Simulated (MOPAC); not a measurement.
# C6H12S (SMILES SC1CCCCC1) at PM6-D3H4

Aim: the vertical ionisation energy of C6H12S at PM6-D3H4, from 2 runs. 

The results are computed with MOPAC 23.2.5.

5 further runs of the same task are left out: 1 that didn't finish, 4 set aside as unsound or not needed.

### Step 1. The structure to begin with

C6H12S has 19 atoms, charge 0, and is taken as a singlet. As SMILES, `SC1CCCCC1`. Geometry: optimised at PM6-D3H4. The six-membered ring is boat-like, not the chair, which as a rule lies lower.

Some bond lengths: S1–C2 1.844 Å, C2–C3 1.533 Å, C3–C4 1.536 Å, C4–C5 1.540 Å, C5–C6 1.541 Å, C2–C7 1.531 Å, C6–C7 1.538 Å, S1–H8 1.349 Å, C2–H9 1.115 Å, C3–H10 1.118 Å, C3–H11 1.119 Å, C4–H12 1.115 Å, C4–H13 1.117 Å, C5–H14 1.115 Å, C5–H15 1.115 Å, C6–H16 1.115 Å. Some angles: S1–C2–C3 106.2°, S1–C2–C7 109.2°, C3–C2–C7 113.7°, C2–C3–C4 112.2°, C3–C4–C5 111.9°, C4–C5–C6 112.8°, C5–C6–C7 111.8°, C2–C7–C6 110.6°, S1–C2–H9 107.5°, C3–C2–H9 109.6°.

### Step 2. The harmonic vibrations at PM6-D3H4

Input file calc.mop:

```
PM6-D3H4 CHARGE=0 THERMO FORCE SINGLET AUX(PRECISION=6) THREADS=1
C6H12S frequencies
SC1CCCCC1
S 0.181279 1 -2.018810 1 -1.920798 1
C 0.336721 1 -1.248430 1 -0.252545 1
C 1.361468 1 -0.117336 1 -0.398213 1
C 0.692427 1 1.250920 1 -0.598534 1
C -0.231725 1 1.616905 1 0.578316 1
C -0.904056 1 0.385400 1 1.216263 1
C -1.041707 1 -0.772758 1 0.213493 1
H -0.676502 1 -3.020620 1 -1.636903 1
H 0.734538 1 -2.025872 1 0.440859 1
H 2.054114 1 -0.315860 1 -1.252964 1
H 1.975988 1 -0.078450 1 0.536057 1
H 1.480336 1 2.032179 1 -0.705156 1
H 0.094416 1 1.223345 1 -1.541800 1
H -1.018328 1 2.313790 1 0.204442 1
H 0.360736 1 2.144375 1 1.361984 1
H -1.916066 1 0.668657 1 1.587938 1
H -0.293473 1 0.040408 1 2.084000 1
H -1.591671 1 -1.614639 1 0.694196 1
H -1.640045 1 -0.409062 1 -0.659095 1
```

Started as:

```
$ mopac calc.mop
```

calc.out:

```text
MOPAC v23.2.5
PM6-D3H4 CALCULATION RESULTS
[...]
           Empirical Formula: C6 H12 S  =    19 atoms
      MOLECULAR POINT GROUP   :   C1
[...]
 DIPOLE           X         Y         Z       TOTAL
 POINT-CHG.     1.757    -0.788     0.241     1.941
 HYBRID         0.138     0.061     0.035     0.155
 SUM            1.895    -0.727     0.276     2.049
          GRADIENT NORM =   0.01824
[...]
          ZERO POINT ENERGY      99.552 KCAL/MOL
[...]
 FREQUENCY            51.26         C  4 -- C  5         +11.6% (882.8%)      0.0%
[...]
 FREQUENCY           163.55         C  4 -- C  5         +16.7% (324.0%)      0.0%
[...]
 FREQUENCY          2769.28         C  7 -- H 18         +43.4% ( 64.1%)     98.0%
[...]
 FREQUENCY          2770.61         C  5 -- H 15         +23.7% ( 47.4%)     97.8%
[...]
 FREQUENCY          2773.46         C  4 -- H 12         +27.5% ( 50.9%)     98.1%
[...]
 FREQUENCY          2776.95         C  5 -- H 15         +24.2% ( 47.7%)     98.3%
[...]
   TEMP. (K)   PARTITION FUNCTION   H.O.F.    ENTHALPY  HEAT CAPACITY ENTROPY
                                   KCAL/MOL   CAL/MOLE    CAL/K/MOL  CAL/K/MOL
 298.00  VIB.     0.6223D+02                  3088.8864    23.0553    18.5744
         ROT.     0.3218D+06                   888.2803     2.9808    28.1820
         INT.     0.2003D+08                  3977.1667    26.0361    46.7564
         TRA.     0.1211D+28                  1480.4672     4.9680    40.1639
         TOT.                      -14.758    5457.6338    31.0041    86.9202
 200.00  VIB.     0.1187D+02                  1299.8935    13.8516    11.4164
         ROT.     0.1769D+06                   596.1613     2.9808    26.9933
[...]
           FORCE CONSTANT IN CARTESIAN COORDINATES (Millidynes/A)
    ATOM   CHEMICAL       X               Y               Z
   NUMBER   SYMBOL  FORCE CONSTANT  FORCE CONSTANT  FORCE CONSTANT
      1       S        3.511057        4.737954        0.332478
      2       C        4.990782        7.174387        6.763838
      3       C        6.524984        7.086399        7.049230
      4       C        6.795013        6.921491        7.064721
      5       C        6.889968        7.101038        6.694859
      6       C        7.003140        7.039833        6.665159
      7       C        6.880592        6.985905        6.844604
      8       H        0.521901        4.061792        0.029218
      9       H        1.017170        1.441116        3.114753
     10       H        2.429382        1.934042        1.245435
[...]
 * JOB ENDED NORMALLY *
[...]
```

It took 0.58 s on 1 thread of Arm Neoverse V2, shared host.

### Step 3. The doublet cation: a single-point energy at PM6-D3H4

Input file c6h12s.mop:

```
PM6-D3H4 1SCF CHARGE=1 DISP AUX(PRECISION=9) THREADS=1
C6H12S energy

S      0.181279 1    -2.018810 1    -1.920798 1
C      0.336721 1    -1.248430 1    -0.252545 1
C      1.361468 1    -0.117336 1    -0.398213 1
C      0.692427 1     1.250920 1    -0.598534 1
C     -0.231725 1     1.616905 1     0.578316 1
C     -0.904056 1     0.385400 1     1.216263 1
C     -1.041707 1    -0.772758 1     0.213493 1
H     -0.676502 1    -3.020620 1    -1.636903 1
H      0.734538 1    -2.025872 1     0.440859 1
H      2.054114 1    -0.315860 1    -1.252964 1
H      1.975988 1    -0.078450 1     0.536057 1
H      1.480336 1     2.032179 1    -0.705156 1
H      0.094416 1     1.223345 1    -1.541800 1
H     -1.018328 1     2.313790 1     0.204442 1
H      0.360736 1     2.144375 1     1.361984 1
H     -1.916066 1     0.668657 1     1.587938 1
H     -0.293473 1     0.040408 1     2.084000 1
H     -1.591671 1    -1.614639 1     0.694196 1
H     -1.640045 1    -0.409062 1    -0.659095 1
```

Started as:

```
$ mopac c6h12s.mop
```

c6h12s.out (excerpt; [...] marks lines left out):

```text
MOPAC v23.2.5
PM6-D3H4 CALCULATION RESULTS
[...]
           Empirical Formula: C6 H12 S  =    19 atoms
      MOLECULAR POINT GROUP   :   C1
[...]
     SCF FIELD WAS ACHIEVED
[...]
                              SUM =        181.08318 KCAL/MOL = FINAL HEAT OF FORMATION
          TOTAL ENERGY            =      -1064.81631 EV
          ELECTRONIC ENERGY       =      -5406.86412 EV
          CORE-CORE REPULSION     =       4342.04781 EV
          COSMO AREA              =        155.37 SQUARE ANGSTROMS
          COSMO VOLUME            =        158.63 CUBIC ANGSTROMS
          IONIZATION POTENTIAL    =         14.685283 EV
          ALPHA SOMO LUMO (EV)    =        -14.685 -5.855
          BETA  SOMO LUMO (EV)    =        -14.685 -8.061
          NO. OF ALPHA ELECTRONS  =         21
          NO. OF BETA  ELECTRONS  =         20
          MOLECULAR WEIGHT        =        116.2208         POINT GROUP:  C1
[...]
                             CARTESIAN COORDINATES
   1    S        0.181279000    -2.018810000    -1.920798000
[...]
              NET ATOMIC CHARGES AND DIPOLE CONTRIBUTIONS
  ATOM NO.   TYPE          CHARGE      No. of ELECS.   s-Pop       p-Pop       d-Pop
    1          S           0.555473        5.4445     1.89798     3.35782     0.18873
    2          C          -0.172927        4.1729     1.14375     3.02918
    3          C          -0.285289        4.2853     1.09785     3.18744
    4          C          -0.244673        4.2447     1.09241     3.15226
    5          C          -0.265792        4.2658     1.09415     3.17165
    6          C          -0.230616        4.2306     1.09237     3.13824
    7          C          -0.279516        4.2795     1.09781     3.18171
    8          H           0.176624        0.8234     0.82338
    9          H           0.189425        0.8106     0.81057
   10          H           0.150439        0.8496     0.84956
   11          H           0.186555        0.8134     0.81344
   12          H           0.160321        0.8397     0.83968
[...]
 DIPOLE           X         Y         Z       TOTAL
 POINT-CHG.    -0.130    -5.074    -2.956     5.873
 HYBRID         0.123    -0.300    -0.191     0.376
 SUM           -0.008    -5.374    -3.147     6.227
[...]
                    (S**2)  =    0.760912
[...]
 * JOB ENDED NORMALLY *
[...]
```

Wall time 0.04 s (1 thread of Arm Neoverse V2, shared host).

### Step 4. Outcome

At PM6-D3H4:

| quantity | value |
| --- | --- |
| run 2, PM6-D3H4: heat of formation | -14.8 kcal/mol |
| run 2, PM6-D3H4: lowest harmonic wavenumber | 51 cm⁻¹ |
| run 2, PM6-D3H4: highest harmonic wavenumber | 2777 cm⁻¹ |
| run 2, PM6-D3H4: zero-point energy | 416.5 kJ/mol |
| doublet cation: total energy | -39.13128 Eh |
| doublet cation: HOMO energy (over α and β) | -14.69 eV |
| doublet cation: LUMO energy (over α and β) | -8.06 eV |
| doublet cation: dispersion energy | -11.46 kJ/mol |
| doublet cation: heat of formation | 181.1 kcal/mol |
| doublet cation: ⟨S²⟩ | 0.761 |
| vertical ionisation energy (to the doublet cation) | 8.492 eV |

**Reading.** The vertical ionisation energy comes to 8.49 eV (819 kJ/mol). All 51 modes (run 2, PM6-D3H4) are real, so the shape is a minimum at this level.
